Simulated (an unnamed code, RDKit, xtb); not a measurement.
**C4H12BNSi: ranking a sample of isomers**

A sample of isomers of C4H12BNSi is drawn. Aim: find which of them has the lowest free energy at 298.15 K, then its properties. The sample is small against all isomers, and the most stable one of this formula need not be in it.

The funnel: GFN2-xTB relaxations, single points with a density functional, relaxations at B3LYP/def2-SVP, harmonic vibrations (at GFN2-xTB), and a last energy at a higher level. All values are calculated.

1 further run of the same task is left out (set aside as unsound or not needed).

### Step 1. Drawing up candidates

Isomers were taken from a list of plausible structures; this is a sample, not all of them. That gives 14 candidates.

| label | SMILES | spin |
| --- | --- | --- |
| c012 | B[C@H]([SiH2]N)C(=C)C | singlet |
| c088 | BN1C[C@H](C)C[SiH2]1 | singlet |
| c104 | C=CB[SiH2]N(C)C | singlet |
| c137 | C=C([SiH3])B(C)NC | singlet |
| c156 | N[SiH2]B1CCCC1 | singlet |
| c258 | CB(C)N1CC[SiH2]1 | singlet |
| c305 | CB[SiH2]NC1CC1 | singlet |
| c307 | B[C@H](C)N([SiH3])C=C | singlet |
| c380 | BN([SiH3])C1CCC1 | singlet |
| c444 | C=CCN[SiH2]BC | singlet |
| c504 | [SiH3]N[C@@H]1BCCC1 | singlet |
| c540 | [BH3-][N+]#CC[C@H](C)[SiH3] | singlet |
| c710 | B[C@@H]1CCCN[SiH2]1 | singlet |
| c891 | CCC#[N+][BH2-]C[SiH3] | singlet |

Candidates are built by distance geometry, with a force field where one applies, in up to four conformers (letters a to d).

### Step 2. Cheap relaxation of all starts

All 50 starts are relaxed the same way. One of them, c891a (taken from a list of plausible isomers, embedded by distance geometry and UFF), in full:

Contents of start.xyz:

```xyz
19
c891a
C     -2.183326     1.925466     1.503428
C     -2.703853     0.491310     1.259132
C     -1.684296    -0.346325     0.663930
C      1.138283    -0.993605    -1.363276
B      0.185942    -1.830922    -0.425964
N     -0.897419    -1.005668     0.192953
Si     2.133773     0.251954    -0.300175
H     -1.857430     2.371358     0.517427
H     -1.309310     1.844517     2.163334
H     -2.997489     2.542864     1.982425
H     -3.081901     0.030535     2.186820
H     -3.612947     0.519624     0.593818
H     -0.301447    -2.692393    -1.103254
H      0.853359    -2.369533     0.449265
H      0.566434    -0.359229    -2.054011
H      1.842405    -1.580715    -1.903823
H      3.051145     1.045356    -1.165580
H      2.984134    -0.543833     0.649618
H      1.282460     1.124830     0.407620
```

Run with:

```
$ xtb start.xyz --gfn 2 --opt
```

The program printed, shortened:

```text
* xtb version 6.7.1
[...]
          :  # basis functions                  46          :
[...]
          :  # electrons                        40          :
[...]
          :  Hamiltonian                  GFN2-xTB          :
[...]
          :  net charge                          0          :
          :  unpaired electrons                  0          :
[...]
   *** convergence criteria satisfied after 13 iterations ***
[...]
   *** GEOMETRY OPTIMIZATION CONVERGED AFTER 16 ITERATIONS ***
[...]
   *** convergence criteria satisfied after 3 iterations ***
[...]
         ::                     SUMMARY                     ::
         :::::::::::::::::::::::::::::::::::::::::::::::::::::
         :: total energy             -20.534129927717 Eh    ::
         :: gradient norm              0.000796602102 Eh/a0 ::
         :: HOMO-LUMO gap              3.160444135588 eV    ::
         ::.................................................::
         :: SCC energy               -20.865915077174 Eh    ::
         :: -> isotropic ES            0.048372520135 Eh    ::
         :: -> anisotropic ES          0.008541593401 Eh    ::
         :: -> anisotropic XC          0.024617616684 Eh    ::
         :: -> dispersion             -0.012945655395 Eh    ::
         :: repulsion energy           0.331785149457 Eh    ::
         :: add. restraining           0.000000000000 Eh    ::
         :: total charge               0.000000000000 e     ::
         :::::::::::::::::::::::::::::::::::::::::::::::::::::
[...]
        20        2.0000           -0.3520876              -9.5808 (HOMO)
        21                         -0.2359435              -6.4203 (LUMO)
[...]
     #   Z          covCN         q      C6AA      α(0)
     1   6          3.758    -0.101    22.488     6.761
     2   6          3.802    -0.041    21.307     6.572
     3   6          1.900     0.083    29.035     8.702
     4   6          3.612    -0.211    25.285     7.259
     5   5          3.588     0.158    19.319     7.222
     6   7          1.750    -0.029    22.465     7.016
     7  14          3.630     0.439    99.235    19.111
     8   1          0.925     0.054     2.266     2.354
     9   1          0.925     0.055     2.263     2.353
    10   1          0.925     0.055     2.260     2.351
    11   1          0.924     0.081     1.969     2.195
    12   1          0.924     0.081     1.972     2.196
    13   1          0.929    -0.113     6.023     3.838
    14   1          0.930    -0.118     6.227     3.902
[...]
     #   Z sym  total        # sym  WBO       # sym  WBO       # sym  WBO
 ---------------------------------------------------------------------------
     1   6      3.987 --     8      0.987     9      0.987     2      0.984
                            10      0.983
     2   6      3.991 --     3      1.072     1      0.984    12      0.941
                            11      0.941
     3   6      3.955 --     6      2.583     2      1.072
     4   6      3.958 --    15      0.980    16      0.973     7      0.954
                             5      0.867
     5   5      3.567 --    14      0.899    13      0.892     4      0.867
                             6      0.811
     6   7      3.585 --     3      2.583     5      0.811
     7  14      3.673 --     4      0.954    18      0.896    17      0.890
                            19      0.888
     8   1      0.997 --     1      0.987
[...]
molecular dipole:
                 x           y           z       tot (Debye)
 q only:       -1.600       0.986       0.914
   full:       -1.880       1.106       0.838       5.940
molecular quadrupole (traceless):
[...]
          | TOTAL ENERGY              -20.534129927717 Eh   |
          | GRADIENT NORM               0.000796602102 Eh/α |
          | HOMO-LUMO GAP               3.160444135588 eV   |
           -------------------------------------------------
[...]
```

Hardware: 4 threads of Arm Neoverse V1, shared host.

### Step 3. Distinct minima at GFN2-xTB

50 of the 50 relaxations converged; 10 ended on a minimum already found. 40 distinct structures remain, the lowest 22 here:

```
label  start                     SMILES after     spin  energy (kcal/mol)           note
c088c  drawn             BN1C[C@H](C)C[SiH2]1  singlet                0.0               
c088b  drawn             BN1C[C@H](C)C[SiH2]1  singlet                0.1               
c380d  drawn                 BN([SiH3])C1CCC1  singlet               11.4               
c380b  drawn                 BN([SiH3])C1CCC1  singlet               12.2               
c258b  drawn                 CB(C)N1CC[SiH2]1  singlet               20.3               
c258a  drawn                 CB(C)N1CC[SiH2]1  singlet               20.7               
c710a  drawn              B[C@@H]1CCCN[SiH2]1  singlet               31.4               
c710b  drawn              B[C@@H]1CCCN[SiH2]1  singlet               32.4               
c710d  drawn              B[C@@H]1CCCN[SiH2]1  singlet               33.3               
c504a  drawn              [SiH3]N[C@@H]1BCCC1  singlet               33.6               
c504c  drawn              [SiH3]N[C@@H]1BCCC1  singlet               34.7               
c504b  drawn              [SiH3]N[C@@H]1BCCC1  singlet               34.8               
c307a  drawn  C=C[N@+]1([SiH3])[BH2-][C@@H]1C  singlet               44.1  bonds changed
c307b  drawn            B[C@H](C)N([SiH3])C=C  singlet               46.2               
c156b  drawn                   N[SiH2]B1CCCC1  singlet               47.0               
c156d  drawn                   N[SiH2]B1CCCC1  singlet               47.1               
c156c  drawn                   N[SiH2]B1CCCC1  singlet               48.2               
c156a  drawn                   N[SiH2]B1CCCC1  singlet               48.6               
c307c  drawn            B[C@H](C)N([SiH3])C=C  singlet               49.2               
c137a  drawn                C=C([SiH3])B(C)NC  singlet               52.6               
c137b  drawn                C=C([SiH3])B(C)NC  singlet               53.4               
c137c  drawn                C=C([SiH3])B(C)NC  singlet               53.5
```

### Step 4. Single points on the low minima

A choice of the minima (the low ones first, few conformers of a pattern, up to a cap) and the lowest that fell apart get a single point at r2SCAN-D4/def2-SVP on the tight-binding geometry, and one at HF/STO-3G for comparison. The lowest singlets are also tried as triplets at the same geometry (label ending in t). The first, c088c:

Contents of input.yaml:

```yaml
crystal:
  periodic: [false, false, false]
  atoms:
    - {symbol: C, position_ang: [-0.967603, 0.693331, -0.953124]}
    - {symbol: C, position_ang: [-2.078870, -0.331086, -1.200882]}
    - {symbol: C, position_ang: [-2.831895, -0.626282, 0.091808]}
    - {symbol: C, position_ang: [-1.388045, -1.590484, -1.732686]}
    - {symbol: B, position_ang: [1.002951, 0.706640, 0.578943]}
    - {symbol: "N", position_ang: [0.153171, 0.033559, -0.292183]}
    - {symbol: Si, position_ang: [0.253351, -1.645320, -0.776600]}
    - {symbol: H, position_ang: [1.896560, 0.110210, 1.045970]}
    - {symbol: H, position_ang: [0.814648, 1.836480, 0.833243]}
    - {symbol: H, position_ang: [-1.322511, 1.524816, -0.341118]}
    - {symbol: H, position_ang: [-0.628262, 1.101500, -1.913323]}
    - {symbol: H, position_ang: [-2.784938, 0.069155, -1.937000]}
    - {symbol: H, position_ang: [-2.140251, -0.974901, 0.855922]}
    - {symbol: H, position_ang: [-3.329755, 0.269514, 0.458161]}
    - {symbol: H, position_ang: [-3.585087, -1.394701, -0.070375]}
    - {symbol: H, position_ang: [-1.205055, -1.488172, -2.802871]}
    - {symbol: H, position_ang: [-2.018393, -2.467412, -1.603915]}
    - {symbol: H, position_ang: [1.412665, -1.894184, -1.639394]}
    - {symbol: H, position_ang: [0.248623, -2.527405, 0.392302]}
basis:
  gaussian:
    orbitals: def2-SVP
hamiltonian:
  xc: r2scan
  dispersion: d4
scf:
  lower_state_search: "off"
```

Run with:

```
$ dft run input.yaml --threads 4 --pin off --max-ram 7830MiB --events-out events.jsonl --progress --plain --runs-dir runs
```

The program printed, shortened:

```text
Warning: RAYON_NUM_THREADS=4 ignored (pool sized by the plan → 4); use --threads N
Functional definition: r2SCAN
  name "r2SCAN"
[...]
1850 factors; their error is unknown
[...]
mean field -14376.96998060 eV, -528.3439017269 hartree, gradient 7.0e-6 eV, S^2 0.000000; 0 other end points of the search recorded, 0 dependent functions left out
reference -14376.96999346 eV, -528.3439021994 hartree; 31, 31 occupied and 131, 131 virtual orbitals, 1850 factors
Total energy: -14377.10535147 eV, -528.3488765147 hartree
Checks for a lower state left out: stability, starts, cluster_reference, orbital_swaps, neighbouring_geometries, increment
```

It took 3.6 s on 4 threads of Arm Neoverse V1, shared host; peak memory 0.23 GiB.

Relative energies in kcal/mol, each column from its lowest structure that stays in one piece:

```csv
label,SMILES,spin,GFN2-xTB,HF/STO-3G,r2SCAN-D4/def2-SVP
c258b,CB(C)N1CC[SiH2]1,singlet,20.3,6.4,0.0
c258a,CB(C)N1CC[SiH2]1,singlet,20.7,6.5,0.1
c088b,BN1C[C@H](C)C[SiH2]1,singlet,0.1,0.0,3.5
c088c,BN1C[C@H](C)C[SiH2]1,singlet,0.0,1.0,4.0
c380b,BN([SiH3])C1CCC1,singlet,12.2,33.9,33.1
c380d,BN([SiH3])C1CCC1,singlet,11.4,33.8,33.9
c088bt,BN1C[C@H](C)C[SiH2]1,triplet,–,–,123.7
c258bt,CB(C)N1CC[SiH2]1,triplet,–,–,131.5
```

### Step 5. Third filter: density-functional geometries

3 candidates are relaxed at B3LYP/def2-SVP (chosen among the lowest in one piece, one conformer a pattern). The first, c258b:

Contents of input.yaml:

```yaml
crystal:
  periodic: [false, false, false]
  atoms:
    - {symbol: C, position_ang: [0.116364, -0.241792, 0.125964]}
    - {symbol: C, position_ang: [-0.258290, -2.742174, -0.999453]}
    - {symbol: C, position_ang: [-2.587304, 0.480674, -1.157456]}
    - {symbol: C, position_ang: [-3.852919, 0.226893, -1.988225]}
    - {symbol: B, position_ang: [-0.749197, -1.256266, -0.739752]}
    - {symbol: N, position_ang: [-1.967840, -0.843071, -1.284231]}
    - {symbol: Si, position_ang: [-3.229549, -1.556082, -2.265961]}
    - {symbol: H, position_ang: [-0.446124, 0.121966, 0.984874]}
    - {symbol: H, position_ang: [1.038508, -0.678429, 0.500427]}
    - {symbol: H, position_ang: [0.384270, 0.639164, -0.455777]}
    - {symbol: H, position_ang: [-0.927865, -3.295546, -1.656141]}
    - {symbol: H, position_ang: [0.735034, -2.758337, -1.444606]}
    - {symbol: H, position_ang: [-0.182443, -3.295213, -0.064243]}
    - {symbol: H, position_ang: [-1.942851, 1.260555, -1.570123]}
    - {symbol: H, position_ang: [-2.793171, 0.723226, -0.112202]}
    - {symbol: H, position_ang: [-4.771258, 0.343155, -1.420106]}
    - {symbol: H, position_ang: [-3.921831, 0.861329, -2.867042]}
    - {symbol: H, position_ang: [-2.815865, -1.916993, -3.622805]}
    - {symbol: H, position_ang: [-3.974649, -2.633104, -1.611579]}
basis:
  gaussian: {orbitals: def2-SVP}
magnetization: {spin_polarized: false}
hamiltonian: {xc: {name: B3LYP}}
scf: {lower_state_search: off}
relax: {f_tol: 0.006}
```

Run with:

```
$ dft run input.yaml --threads 4 --pin off --max-ram 7830MiB --events-out events.jsonl --progress --plain --runs-dir runs
```

The program printed, shortened:

```text
Warning: RAYON_NUM_THREADS=4 ignored (pool sized by the plan → 4); use --threads N
[...]
Functional definition: B3LYP
  name "B3LYP"
[...]
1820 factors; integrals over basis functions are off by at most 3.0e-4 eV
[...]
mean field -14382.74512985 eV, -528.5561345473 hartree, gradient 8.5e-6 eV, S^2 0.000000; 0 other end points of the search recorded, 0 dependent functions left out
[...]
reference -14382.74542955 eV, -528.5561455611 hartree; 31, 31 occupied and 131, 131 virtual orbitals, 1820 factors
relax step   1: F+E_penalty+E_count = -14382.74512985 eV  Δ(F+E_penalty+E_count) = +0.000e0 eV  max|allowed force component| = 8.700e-1 eV/Å  Δτ_max = 0.0000 Å  (15 SCF iters, accepted)
[...]
relax step   3: F+E_penalty+E_count = -14382.87212259 eV  Δ(F+E_penalty+E_count) = -9.619e-3 eV  max|allowed force component| = 9.031e-2 eV/Å  Δτ_max = 0.0239 Å  (20 SCF iters, accepted)
[...]
Atom 10 at    -0.899077    -3.381371    -1.598840 Å, force     0.000128    -0.000725     0.000145 eV/Å
Atom 11 at     0.765961    -2.756247    -1.470840 Å, force    -0.000300     0.000586    -0.000120 eV/Å
Atom 12 at    -0.075625    -3.287577    -0.020001 Å, force    -0.000431    -0.000752    -0.000224 eV/Å
Atom 13 at    -1.957726     1.287242    -1.579064 Å, force    -0.000140     0.000408    -0.000278 eV/Å
Atom 14 at    -2.807627     0.750919    -0.112772 Å, force    -0.000284     0.000215    -0.000114 eV/Å
Atom 15 at    -4.822129     0.355019    -1.421750 Å, force    -0.000351    -0.000483    -0.000098 eV/Å
Atom 16 at    -3.968734     0.891714    -2.893517 Å, force    -0.000343     0.000371     0.000019 eV/Å
Atom 17 at    -2.882017    -1.914308    -3.667552 Å, force    -0.000054     0.000931    -0.000449 eV/Å
Atom 18 at    -4.034156    -2.639889    -1.677473 Å, force    -0.000488     0.000002    -0.000056 eV/Å
Dipole moment:    -0.209421     0.172202    -0.059129 e Å
Checks for a lower state left out: stability, starts, cluster_reference, orbital_swaps, neighbouring_geometries, increment
```

It took 32 s on 4 threads of Arm Neoverse V1, shared host; peak memory 0.45 GiB.

Energy change by step (eV): 0.0000, -0.1174, -0.1270, -0.1276, -0.1275, -0.1277, -0.1278, -0.1278, -0.1278.

After the run. Some bond lengths: C3–C4 1.561 Å, C1–B5 1.590 Å, C2–B5 1.587 Å, C3–N6 1.490 Å, B5–N6 1.415 Å, C4–Si7 1.900 Å, N6–Si7 1.772 Å, C1–H8 1.106 Å, C1–H9 1.101 Å, C1–H10 1.106 Å, C2–H11 1.103 Å, C2–H12 1.105 Å, C2–H13 1.105 Å, C3–H14 1.104 Å, C3–H15 1.104 Å, C4–H16 1.100 Å. Some angles: C3–C4–Si7 86.5°, C4–C3–N6 100.6°, C1–B5–C2 121.2°, C1–B5–N6 119.4°, C2–B5–N6 119.5°, C3–N6–B5 128.1°, C3–N6–Si7 93.6°, B5–N6–Si7 138.3°, C4–Si7–N6 79.4°, C3–C4–H16 113.9°.

### Step 6. Ranking at B3LYP/def2-SVP

```
label     spin  r2SCAN-D4/def2-SVP (kcal/mol)  B3LYP/def2-SVP, relaxed (kcal/mol)  time
c258b  singlet                            0.0                                 0.0  32 s
c088b  singlet                            3.5                                 3.6  26 s
c380b  singlet                           33.1                                31.1  53 s
```

c258b: Some bond lengths: C3–C4 1.561 Å, C1–B5 1.590 Å, C2–B5 1.587 Å, C3–N6 1.490 Å, B5–N6 1.415 Å, C4–Si7 1.900 Å, N6–Si7 1.772 Å, C1–H8 1.106 Å, C1–H9 1.101 Å, C1–H10 1.106 Å, C2–H11 1.103 Å, C2–H12 1.105 Å, C2–H13 1.105 Å, C3–H14 1.104 Å, C3–H15 1.104 Å, C4–H16 1.100 Å. Some angles: C3–C4–Si7 86.5°, C4–C3–N6 100.6°, C1–B5–C2 121.2°, C1–B5–N6 119.4°, C2–B5–N6 119.5°, C3–N6–B5 128.1°, C3–N6–Si7 93.6°, B5–N6–Si7 138.3°, C4–Si7–N6 79.4°, C3–C4–H16 113.9°.

c088b: Some bond lengths: C1–C2 1.542 Å, C2–C3 1.529 Å, C2–C4 1.551 Å, C1–N6 1.476 Å, B5–N6 1.399 Å, C4–Si7 1.895 Å, N6–Si7 1.787 Å, B5–H8 1.211 Å, B5–H9 1.211 Å, C1–H10 1.108 Å, C1–H11 1.101 Å, C2–H12 1.106 Å, C3–H13 1.103 Å, C3–H14 1.103 Å, C3–H15 1.101 Å, C4–H16 1.105 Å. Some angles: C1–C2–C3 112.7°, C1–C2–C4 107.1°, C3–C2–C4 113.9°, C2–C1–N6 108.9°, C2–C4–Si7 103.1°, C1–N6–B5 124.5°, C1–N6–Si7 109.8°, B5–N6–Si7 125.6°, C4–Si7–N6 94.4°, C1–C2–H12 106.8°.

c380b: Some bond lengths: C1–C2 1.554 Å, C2–C3 1.549 Å, C1–C4 1.545 Å, C3–C4 1.550 Å, C1–N6 1.469 Å, B5–N6 1.405 Å, N6–Si7 1.782 Å, B5–H8 1.206 Å, B5–H9 1.208 Å, Si7–H10 1.494 Å, Si7–H11 1.492 Å, Si7–H12 1.483 Å, C1–H13 1.106 Å, C2–H14 1.102 Å, C2–H15 1.101 Å, C3–H16 1.100 Å. Some angles: C1–C2–C3 87.7°, C2–C1–C4 88.4°, C2–C1–N6 119.7°, C4–C1–N6 121.2°, C2–C3–C4 88.4°, C1–C4–C3 88.0°, C1–N6–B5 123.5°, C1–N6–Si7 115.4°, B5–N6–Si7 121.0°, C1–C2–H14 110.5°.

### Step 7. Harmonic analysis of the finalists

The lowest few in one piece go on as finalists. In this search the thermal terms come from GFN2-xTB at its own nearest minimum. The first, c258b:

Contents of start.xyz:

```xyz
19
c258b
C      0.138964    -0.260094     0.141096
C     -0.225263    -2.763184    -0.981563
C     -2.595775     0.487874    -1.163746
C     -3.892912     0.254013    -2.000929
B     -0.722249    -1.278221    -0.725486
N     -1.951407    -0.850111    -1.279633
Si    -3.256378    -1.514410    -2.277668
H     -0.443923     0.123038     0.998831
H      1.069885    -0.694468     0.537372
H      0.413208     0.630017    -0.454901
H     -0.899077    -3.381371    -1.598840
H      0.765961    -2.756247    -1.470840
H     -0.075625    -3.287577    -0.020001
H     -1.957726     1.287242    -1.579064
H     -2.807627     0.750919    -0.112772
H     -4.822129     0.355019    -1.421750
H     -3.968734     0.891714    -2.893517
H     -2.882017    -1.914308    -3.667552
H     -4.034156    -2.639889    -1.677473
```

Run with:

```
$ xtb start.xyz --gfn 2 --ohess tight
```

The program printed, shortened:

```text
* xtb version 6.7.1
[...]
          :  # basis functions                  46          :
[...]
          :  # electrons                        40          :
[...]
          :  Hamiltonian                  GFN2-xTB          :
[...]
          :  net charge                          0          :
          :  unpaired electrons                  0          :
[...]
   *** convergence criteria satisfied after 13 iterations ***
[...]
   *** GEOMETRY OPTIMIZATION CONVERGED AFTER 7 ITERATIONS ***
[...]
   *** convergence criteria satisfied after 3 iterations ***
[...]
         ::                     SUMMARY                     ::
         :::::::::::::::::::::::::::::::::::::::::::::::::::::
         :: total energy             -20.601494960054 Eh    ::
         :: gradient norm              0.000122961900 Eh/a0 ::
         :: HOMO-LUMO gap              4.688264939714 eV    ::
         ::.................................................::
         :: SCC energy               -20.880877812141 Eh    ::
         :: -> isotropic ES            0.048588496544 Eh    ::
         :: -> anisotropic ES          0.008565253645 Eh    ::
         :: -> anisotropic XC          0.008918508782 Eh    ::
         :: -> dispersion             -0.012891923342 Eh    ::
         :: repulsion energy           0.279382852087 Eh    ::
         :: add. restraining           0.000000000000 Eh    ::
         :: total charge               0.000000000000 e     ::
         :::::::::::::::::::::::::::::::::::::::::::::::::::::
[...]
        20        2.0000           -0.3764843             -10.2447 (HOMO)
        21                         -0.2041938              -5.5564 (LUMO)
[...]
molecular dipole:
                 x           y           z       tot (Debye)
 q only:       -0.621      -0.232      -0.445
   full:       -0.426       0.077      -0.219       1.233
molecular quadrupole (traceless):
[...]
          | TOTAL ENERGY              -20.601494960052 Eh   |
          | TOTAL ENTHALPY            -20.436372779543 Eh   |
          | TOTAL FREE ENERGY         -20.482171135870 Eh   |
          | GRADIENT NORM               0.000122828684 Eh/α |
[...]
```

### Step 8. Zero-point energy and free-energy terms

As xtb prints them, at 298.15 K, with its own treatment of low modes:

| label | SMILES | spin | lowest mode (cm⁻¹) | zero-point (kcal/mol) | G − E (kcal/mol) |
| --- | --- | --- | --- | --- | --- |
| c258b | CB(C)N1CC[SiH2]1 | singlet | 73 | 96.7 | 74.9 |
| c088b | BN1C[C@H](C)C[SiH2]1 | singlet | 78 | 97.1 | 76.7 |
| c380b | BN([SiH3])C1CCC1 | singlet | 30 | 95.3 | 74.4 |

[end of part 1 of 2]
